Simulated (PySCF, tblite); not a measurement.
# C₅H₈Ge: geometry, infrared bands and NMR shifts

Aim: predict the infrared bands and NMR shifts of C₅H₈Ge (`C=C=C=C[CH2][GeH3]`).

The runs use tblite 0.8.0 and PySCF 2.14.0, with density-fitted response routines of our own; the level of theory stands in each step. All values are computed, except where a source is named. Atoms count from 0, in the outputs and in this text.

## Step 1: The molecule as given

14 atoms, charge 0, multiplicity 1; geometry from: force field or distance geometry start.

Bonds of the start (Å): C0–C1 1.32, C1–C2 1.26, C2–C3 1.32, C3–C4 1.50, C4–Ge5 1.95, C0–H6 1.08, C0–H7 1.08, C3–H8 1.07, C4–H9 1.11, C4–H10 1.10, Ge5–H11 1.55, Ge5–H12 1.54, Ge5–H13 1.55.

## Step 2: Relaxing the molecule with GFN2-xTB

What the job is given:

```
{"job": {"kind": "relax", "xc": "GFN2-xTB", "basis": "xTB"}, "charge": 0, "multiplicity": 1}
C      3.432300    -0.397400     1.169900
C      2.301400    -0.221300     0.513600
C      1.215700    -0.063600    -0.110000
C      0.084900     0.116500    -0.769500
C     -1.162900    -0.605600    -0.339600
Ge    -2.533800     0.696700     0.125300
H      4.351600    -0.021800     0.750900
H      3.430400    -0.899400     2.128900
H      0.070000     0.765800    -1.617300
H     -1.532400    -1.222000    -1.189100
H     -0.984900    -1.269900     0.524900
H     -3.829400    -0.048700     0.539700
H     -2.821300     1.611600    -1.081200
H     -2.022200     1.558600     1.311400
```

The run is started by

```sh
$ OMP_NUM_THREADS=1 python probes_run.py task.json out
```

One launch serves the whole session: the jobs run in the order shown.

What it wrote:

```text
step      E/eV     max force
  0    -451.12286    1.433
  1    -451.18079    0.639
  2    -451.20436    1.515
  3    -451.22830    0.513
  4    -451.23994    0.336
  5    -451.24919    0.329
  6    -451.25414    0.312
  7    -451.26174    0.307
  8    -451.27011    0.237
  9    -451.27542    0.219
 10    -451.27999    0.138
 11    -451.28210    0.124
 12    -451.28362    0.109
 13    -451.28489    0.093
 14    -451.28567    0.054
 15    -451.28604    0.050
 16    -451.28633    0.053
 17    -451.28674    0.072
 18    -451.28718    0.070
 19    -451.28747    0.044
 20    -451.28760    0.033
 21    -451.28769    0.035
 22    -451.28780    0.032
 23    -451.28790    0.024
 24    -451.28796    0.023
 25    -451.28800    0.024
 26    -451.28805    0.026
 27    -451.28813    0.029
 28    -451.28821    0.025
 29    -451.28827    0.017
 30    -451.28831    0.015
 31    -451.28835    0.017
 32    -451.28841    0.022
 33    -451.28847    0.023
 34    -451.28852    0.018
 35    -451.28856    0.019
 36    -451.28860    0.016
 37    -451.28865    0.020
 38    -451.28870    0.021
 39    -451.28875    0.017
 40    -451.28880    0.019
 41    -451.28885    0.016
 42    -451.28890    0.018
 43    -451.28896    0.016
 44    -451.28901    0.019
 45    -451.28906    0.019
 46    -451.28910    0.017
 47    -451.28914    0.015
 48    -451.28919    0.023
 49    -451.28925    0.028
 50    -451.28932    0.022
 51    -451.28940    0.022
 52    -451.28946    0.023
 53    -451.28952    0.025
 54    -451.28961    0.031
 55    -451.28968    0.024
 56    -451.28973    0.014
 57    -451.28976    0.012
 58    -451.28978    0.012
 59    -451.28980    0.014
 60    -451.28983    0.014
 61    -451.28985    0.013
 62    -451.28986    0.014
 63    -451.28989    0.016
 64    -451.28993    0.018
 65    -451.28997    0.017
 66    -451.29001    0.017
 67    -451.29004    0.015
 68    -451.29008    0.019
 69    -451.29016    0.036
 70    -451.29030    0.049
 71    -451.29048    0.046
 72    -451.29061    0.024
 73    -451.29067    0.022
 74    -451.29071    0.018
 75    -451.29075    0.018
 76    -451.29079    0.014
 77    -451.29081    0.008
```

Relaxation path: (not every step is listed)

```csv
step,energy from step 0 (eV),largest force (eV/Å)
0,0.0000,1.4328
1,-0.0579,0.6394
2,-0.0815,1.5147
3,-0.1054,0.5135
4,-0.1171,0.3359
5,-0.1263,0.3288
6,-0.1313,0.3123
7,-0.1389,0.3066
8,-0.1472,0.2370
14,-0.1628,0.0541
20,-0.1647,0.0332
26,-0.1652,0.0263
32,-0.1655,0.0222
38,-0.1658,0.0213
44,-0.1662,0.0193
50,-0.1665,0.0224
56,-0.1669,0.0145
62,-0.1670,0.0139
68,-0.1672,0.0194
72,-0.1678,0.0244
73,-0.1678,0.0223
74,-0.1678,0.0181
75,-0.1679,0.0185
76,-0.1679,0.0139
77,-0.1680,0.0082
```

Close pairs (by a distance rule), those that changed most:

```csv
bond,before (Å),after (Å),change (Å)
Ge5–H13,1.553,1.493,-0.059
Ge5–H11,1.551,1.498,-0.053
Ge5–H12,1.541,1.497,-0.044
C4–Ge5,1.947,1.987,+0.039
C4–H9,1.113,1.093,-0.019
C3–H8,1.068,1.085,+0.017
C3–C4,1.504,1.488,-0.016
C4–H10,1.105,1.091,-0.014
```

The final coordinates are the input of the step that follows.

## Step 3: Vibrational analysis with GFN2-xTB

What the job is given:

```
{"job": {"kind": "ir", "xc": "GFN2-xTB", "basis": "xTB"}, "charge": 0, "multiplicity": 1}
C      3.408886    -0.319937     1.190471
C      2.288260    -0.215701     0.523272
C      1.220616    -0.103309    -0.131987
C      0.099122    -0.019154    -0.809931
C     -1.181567    -0.650235    -0.389431
Ge    -2.497059     0.726905     0.175797
H      4.313160     0.159925     0.851344
H      3.470563    -0.890694     2.103365
H      0.071422     0.556653    -1.729054
H     -1.613879    -1.206380    -1.225572
H     -1.015684    -1.346607     0.433589
H     -3.820278     0.107046     0.504682
H     -2.726245     1.725990    -0.914870
H     -2.017996     1.475024     1.376246
```

What it wrote:

```text
mode    cm-1     km/mol
  1      37.3      0.13
  2      96.8      0.55
  3     137.7      1.21
  4     157.2      0.82
  5     212.0      0.43
  6     248.7      0.89
  7     420.7     16.23
  8     447.1     31.93
  9     458.9     15.96
 10     473.1      9.67
 11     506.5     25.24
 12     632.7     38.55
 13     769.5    514.95
 14     771.8    131.47
 15     800.4     37.80
 16     822.5     19.65
 17     852.9    102.76
 18     863.7    116.66
 19     901.2      5.13
 20     974.2      0.77
 21    1090.5     10.77
 22    1117.2     65.85
 23    1168.2     21.49
 24    1281.1     30.18
 25    1395.9      5.85
 26    1433.0      3.19
 27    1713.3      3.83
 28    1974.4    181.39
 29    2059.9    500.09
 30    2080.9    445.95
 31    2189.5     60.85
 32    2928.2     39.04
 33    2970.9     20.07
 34    3000.2     44.70
 35    3072.9     21.31
 36    3082.4     25.58
```

The strongest bands and the atoms that carry them (share of the mass-weighted mode):

```csv
cm⁻¹,km/mol,atoms
770,515.0,"H13 32 %, H11 26 %, H12 23 %"
772,131.5,"C4 24 %, H9 21 %, H10 15 %, H11 13 %"
853,102.8,"H11 41 %, H13 35 %, H12 14 %"
864,116.7,"H12 50 %, H13 28 %, H11 18 %"
1117,65.8,"C3 30 %, C4 25 %, H10 21 %, H9 17 %"
1974,181.4,"H11 46 %, H12 33 %, H13 21 %"
2060,500.1,"H12 52 %, H11 45 %"
2081,445.9,"H13 77 %, H12 14 %"
```

## Step 4: NMR shieldings: PBE0/pcSseg-1

Settings changed since step 3:

```diff
@@ -1,2 +1,2 @@
-{"job": {"kind": "ir", "xc": "GFN2-xTB", "basis": "xTB"}, "charge": 0, "multiplicity": 1}
+{"job": {"kind": "nmr", "xc": "PBE0", "basis": "pcSseg-1"}, "charge": 0, "multiplicity": 1}
 C      3.408886    -0.319937     1.190471
```

Level: GIAO PBE0/pcSseg-1 NMR shielding, non-relativistic, gas phase.

What it wrote:

```text
coarse grid: 53096 points
cycle   1  E = -2271.4263318957  dE =  3.125e-02  |g| = 8.798e-01  |ddm| = 3.850e+00
cycle   2  E = -2271.4077646834  dE =  1.857e-02  |g| = 8.804e-01  |ddm| = 1.072e+00
cycle   3  E = -2271.4892184081  dE = -8.145e-02  |g| = 1.060e-01  |ddm| = 6.555e-01
cycle   4  E = -2271.4901208316  dE = -9.024e-04  |g| = 7.361e-02  |ddm| = 1.429e-01
cycle   5  E = -2271.4915671895  dE = -1.446e-03  |g| = 1.338e-02  |ddm| = 6.812e-02
cycle   6  E = -2271.4916107585  dE = -4.357e-05  |g| = 4.890e-03  |ddm| = 1.392e-02
cycle   7  E = -2271.4916169167  dE = -6.158e-06  |g| = 1.478e-03  |ddm| = 5.341e-03
final grid: 112056 points
cycle   8  E = -2271.4916011172  dE =  9.026e-07  |g| = 2.360e-03  |ddm| = 4.383e-03
cycle   9  E = -2271.4915977152  dE =  3.402e-06  |g| = 4.221e-03  |ddm| = 6.096e-03
cycle  10  E = -2271.4916026035  dE = -4.888e-06  |g| = 4.315e-04  |ddm| = 3.818e-03
cycle  11  E = -2271.4916026538  dE = -5.035e-08  |g| = 9.778e-05  |ddm| = 4.268e-04
cycle  12  E = -2271.4916026565  dE = -2.707e-09  |g| = 1.218e-05  |ddm| = 9.400e-05
cycle  13  E = -2271.4916026566  dE = -2.638e-11  |g| = 2.429e-06  |ddm| = 1.069e-05
converged SCF energy = -2271.4916026566

GIAO shielding tensors (ppm)
atom      isotropic    diamagn.    paramagn.     s11        s22        s33       span
  0 C       90.584     265.842    -175.259     21.126     78.729    171.896    150.770
  1 C        3.392     257.321    -253.929    -32.139     18.377     23.936     56.075
  2 C       12.140     252.651    -240.512    -13.479     12.326     37.572     51.051
  3 C       67.006     263.716    -196.710     -6.745     47.476    160.286    167.031
  4 C      164.054     250.545     -86.490    142.467    163.548    186.148     43.681
  5 Ge    1562.396    2755.010   -1192.614   1475.842   1529.268   1682.078    206.236
  6 H       26.321      29.000      -2.679     24.442     25.260     29.259      4.817
  7 H       26.371      31.729      -5.358     24.470     25.425     29.216      4.746
  8 H       25.679      31.913      -6.234     22.725     25.133     29.179      6.454
  9 H       29.453      30.067      -0.614     24.554     27.840     35.966     11.412
 10 H       29.472      31.480      -2.008     25.025     28.483     34.908      9.882
 11 H       27.948      28.434      -0.486     21.468     22.347     40.029     18.560
 12 H       28.116      28.975      -0.859     21.830     23.137     39.382     17.552
 13 H       28.244      29.116      -0.872     21.730     23.475     39.525     17.795
```

Wall time 59 s (1 thread of Intel Xeon at 2.50GHz, shared host); peak memory 0.87 GiB.

Shifts follow as δ = σ(reference) − σ, with reference shieldings (ppm) from runs at the same level and on the same kind of geometry: ¹H TMS 31.72, ¹³C TMS 186.9, ⁷³Ge GeMe4 1331. The references are single molecules in the gas phase. Atoms listed in one row are averaged.

```csv
atoms,environment,σ (ppm),δ (ppm)
C1,inner carbon of a cumulene,3.4,183.5
C2,inner carbon of a cumulene,12.1,174.8
C3,terminal carbon of a cumulated C=C=C unit,67.0,119.9
C0,terminal carbon of a cumulated C=C=C unit,90.6,96.3
C4,allylic sp3 CH2 bonded to Ge,164.1,22.9
H8,hydrogen on a terminal carbon of a cumulated C=C=C unit,25.68,6.04
"H6, H7",hydrogen on a terminal carbon of a cumulated C=C=C unit,26.35,5.37
"H11, H12, H13",hydrogen on a germanium bonded to C,28.10,3.61
"H9, H10",hydrogen on an allylic sp3 CH2 bonded to Ge,29.46,2.25
Ge5,"germanium bonded to C, 3 H",1562,-231
```

Charges from the same density, by scheme (e):

```csv
atoms,Mulliken,IAO,Hirshfeld,ESP fit
C0,-0.18,-0.34,-0.10,-0.58
C1,-0.17,-0.02,-0.03,0.20
C2,0.09,-0.06,-0.05,-0.24
C3,-0.25,-0.14,-0.03,-0.08
C4,-0.43,-0.49,-0.14,-0.20
Ge5,0.24,0.49,0.31,0.32
```

Mayer bond orders: C0–C1 2.03, C1–C2 1.74, C2–C3 1.76, C3–C4 1.06, C4–Ge5 0.91.

## Step 5: Results

```
                                                              quantity                                value
                             strongest single infrared mode (GFN2-xTB)                 770 cm⁻¹, 515 km/mol
                                          zero-point energy (GFN2-xTB)                        61.7 kcal/mol
                                ¹³C shifts against TMS (PBE0/pcSseg-1)  183.5, 174.8, 119.9, 96.3, 22.9 ppm
¹H shifts against TMS (PBE0/pcSseg-1, means over atoms taken as alike)           6.04, 5.37, 3.61, 2.25 ppm
                             ⁷³Ge shifts against GeMe4 (PBE0/pcSseg-1)                             -231 ppm
```

**Reading.** The optimisation took 77 steps and gained 0.168 eV; among the close pairs (by a distance rule), Ge5–H13 changed most, from 1.553 to 1.493 Å. No mode is imaginary among the 36: a minimum at this level. Unscaled tight-binding wavenumbers are off by several per cent, some by more. Its intensities can rank the bands wrongly. At PBE0/pcSseg-1: The widest tensor belongs to Ge5: span 206 ppm, with a paramagnetic part of -1193 ppm. Spin-orbit coupling is left out, which matters for shieldings and couplings at and beside the heavy atoms.
